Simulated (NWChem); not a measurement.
Molecule: trans-dichloroethylene (C2H2Cl2); SMILES Cl/C=C/Cl

All runs: NWChem. Pople sets run with spherical d functions. Coordinates come from a PBE0/def2-SVP optimisation. Ions are spin-unrestricted doublets at the neutral geometry; other ion states weren't tried.

Question: Order these runs by computing time, cheapest first, and give rough ratios: CAM-B3LYP/STO-3G; CAM-B3LYP/6-31G*; CAM-B3LYP/6-311++G**.

Answer: CAM-B3LYP/STO-3G (1), CAM-B3LYP/6-31G* (7), CAM-B3LYP/6-311++G** (30). Ratios are rough, from one shared machine; the cheapest took roughly 2.9 core-seconds. What differs between the cheapest and the dearest: vertical ionisation energy, ΔSCF (eV) 8.87 → 9.72; −ε(HOMO) (eV) 7.28 → 8.73; ΔSCF minus −ε(HOMO) (eV) 1.59 → 0.99.
